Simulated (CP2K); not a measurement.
# C2H2FSi (SMILES C#C[SiH]F) at GFN2-xTB

What is the vertical electron affinity of C2H2FSi at GFN2-xTB? 

The results are computed with CP2K 2026.2.

4 further runs of the same task are left out: 1 that didn't finish, 3 set aside as unsound or not needed. Runs told in other sessions of the task aren't counted.

## Step 1: The structure to begin with

C2H2FSi has 6 atoms, charge 0, and is taken as a doublet. As SMILES, `C#C[SiH]F`. Geometry: relaxed at PBE0-D4/def2-TZVP.

Bond lengths: C1–C2 1.209 Å, C2–Si3 1.806 Å, Si3–F4 1.599 Å, C1–H5 1.066 Å, Si3–H6 1.485 Å. Angles: C1–C2–Si3 173.2°, C2–Si3–F4 109.8°, C2–C1–H5 179.1°, C2–Si3–H6 111.2°, F4–Si3–H6 108.3°.

## Step 2: A single-point energy at GFN2-xTB

File molecule.xyz:

```xyz
6

C      0.118100    -0.680000    -1.605700
C      0.120400    -0.213700    -0.490100
Si     0.338300     0.466700     1.168800
F     -0.478000    -0.412300     2.226800
H      0.100300    -1.089200    -2.590300
H     -0.157100     1.864400     1.244300
```

File calc.inp:

```
&GLOBAL
  PROJECT calc
  RUN_TYPE ENERGY
  PRINT_LEVEL MEDIUM
&END

&FORCE_EVAL
  METHOD Quickstep
  &DFT
    MULTIPLICITY 2
    UKS T
    &QS
      METHOD XTB
      EPS_DEFAULT 1.0E-10
      &XTB
        GFN_TYPE TBLITE
        &TBLITE
          METHOD GFN2
        &END
        CHECK_ATOMIC_CHARGES F
      &END
    &END
    ! no periodic images
    &POISSON
      PERIODIC NONE
      POISSON_SOLVER ANALYTIC
    &END
    ! self-consistent field
    &SCF
      SCF_GUESS ATOMIC
      EPS_SCF 1.0E-07
      MAX_SCF 150
      ADDED_MOS 8
      &DIAGONALIZATION
        ALGORITHM STANDARD
      &END
      &MIXING
        METHOD DIRECT_P_MIXING
        ALPHA 0.4
      &END
      &SMEAR ON
        METHOD FERMI_DIRAC
        ELECTRONIC_TEMPERATURE [K] 300
        FIXED_MAGNETIC_MOMENT 1.0
      &END
    &END
    &PRINT
      &MOMENTS
        PERIODIC F
        REFERENCE COM
        MAX_MOMENT 1
      &END
      &MO ON
        ENERGIES T
        OCCUPATION_NUMBERS T
        NDIGITS 6
        &EACH
          QS_SCF 0
        &END
        ADD_LAST NUMERIC
      &END
      &HIRSHFELD OFF
      &END
    &END
  &END
  &SUBSYS
    &CELL
      ABC 12.8 15 16.8
      PERIODIC NONE
    &END
    &TOPOLOGY
      COORD_FILE_NAME molecule.xyz
      COORD_FILE_FORMAT XYZ
      &CENTER_COORDINATES
      &END
    &END
  &END
&END
```

The run is started by

```
$ OMP_NUM_THREADS=1 cp2k.psmp calc.inp > calc.out
```

The program printed, shortened:

```text
CP2K| version string:                                       CP2K version 2026.2
[...]
 GLOBAL| Method name                                                        CP2K
[...]
 GLOBAL| Run type                                                         ENERGY
[...]
                             - Atoms:                                          6
[...]
                             - Spherical basis functions:                     23
[...]
 Number of electrons:                                                         11
[...]
  *** SCF run converged in    24 steps ***
[...]
  Fermi energy:                                                -0.28611933436489
[...]
 TB_DIPOLE| Moment [Debye]          1.30955314       0.92264141      -0.76299042
 TB_DIPOLE| Derivative [a.u.]       0.00000000       0.00000000       0.00000000
[...]
 ENERGY| Total FORCE_EVAL ( QS ) energy [hartree]            -11.684303807813892
[...]
```

Run time: 0.3 s. Hardware: 1 thread of Arm Neoverse V1, shared host.

## Step 3: The singlet anion

molecule.xyz is that of step 2.

File calc.inp:

```
&GLOBAL
   PROJECT calc
   RUN_TYPE ENERGY
   PRINT_LEVEL MEDIUM
&END

&FORCE_EVAL
   METHOD QS
   &DFT
      CHARGE -1
      &QS
         METHOD XTB
         EPS_DEFAULT 1.0E-10
         &XTB
            GFN_TYPE TBLITE
            &TBLITE
               METHOD GFN2
            &END
            CHECK_ATOMIC_CHARGES F
         &END
      &END
      &POISSON
         PERIODIC NONE
         POISSON_SOLVER ANALYTIC
      &END
      &SCF
         SCF_GUESS ATOMIC
         EPS_SCF 1.0E-07
         MAX_SCF 150
         ADDED_MOS 8
         &DIAGONALIZATION
            ALGORITHM STANDARD
         &END
         &MIXING
            METHOD DIRECT_P_MIXING
            ALPHA 0.4
         &END
         &SMEAR ON
            METHOD FERMI_DIRAC
            ELECTRONIC_TEMPERATURE [K] 300
         &END
      &END
      &PRINT
         &MOMENTS
            PERIODIC F
            REFERENCE COM
            MAX_MOMENT 1
         &END
         &MO ON
            ENERGIES T
            OCCUPATION_NUMBERS T
            NDIGITS 6
            &EACH
               QS_SCF 0
            &END
            ADD_LAST NUMERIC
         &END
         &HIRSHFELD OFF
         &END
      &END
   &END
   &SUBSYS
      &CELL
         ABC 12.8 15 16.8
         PERIODIC NONE
      &END
      &TOPOLOGY
         COORD_FILE_NAME molecule.xyz
         COORD_FILE_FORMAT XYZ
         &CENTER_COORDINATES
         &END
      &END
   &END
&END
```

The run is started by

```
$ OMP_NUM_THREADS=1 cp2k.psmp -i calc.inp -o calc.out
```

The program printed, shortened:

```text
CP2K| version string:                                       CP2K version 2026.2
[...]
 GLOBAL| Method name                                                        CP2K
[...]
 GLOBAL| Run type                                                         ENERGY
[...]
                             - Atoms:                                          6
[...]
                             - Spherical basis functions:                     23
[...]
 Number of electrons:                                                         22
[...]
  *** SCF run converged in    18 steps ***
[...]
  Fermi energy:                                                 0.00353372396467
[...]
 TB_DIPOLE| Moment [Debye]          1.28222008      -0.64509313       0.56520824
 TB_DIPOLE| Derivative [a.u.]       0.00000000       0.00000000       0.00000000
[...]
 ENERGY| Total FORCE_EVAL ( QS ) energy [hartree]            -11.848156626944805
[...]
```

Run time: 0.26 s. Hardware: 1 thread of Arm Neoverse V1, shared host.

## Step 4: Results

At GFN2-xTB:

```
                                                  quantity          value
                             doublet C2H2FSi: total energy   -11.68430 Eh
doublet C2H2FSi: dipole moment (from atomic charges alone)         1.77 D
       doublet C2H2FSi: HOMO energy (highest over α and β)       -8.33 eV
        doublet C2H2FSi: LUMO energy (lowest over α and β)       -7.77 eV
                        doublet C2H2FSi: dispersion energy   -7.88 kJ/mol
                               singlet anion: total energy   -11.84816 Eh
                                singlet anion: HOMO energy       -1.24 eV
                                singlet anion: LUMO energy        0.99 eV
                              singlet anion: HOMO–LUMO gap        2.24 eV
                          singlet anion: dispersion energy  -10.75 kJ/mol
         vertical electron affinity (to the singlet anion)       4.459 eV
```

In words: At fixed nuclei the extra electron is bound by 4.46 eV (103 kcal/mol). A minimal valence basis can't be trusted even for the sign of an electron affinity. No empirical shift is applied, and without it xTB methods put this difference several eV too high. The dipole (doublet C2H2FSi) comes from point charges on the atoms alone, without atomic dipoles, so it is partial.
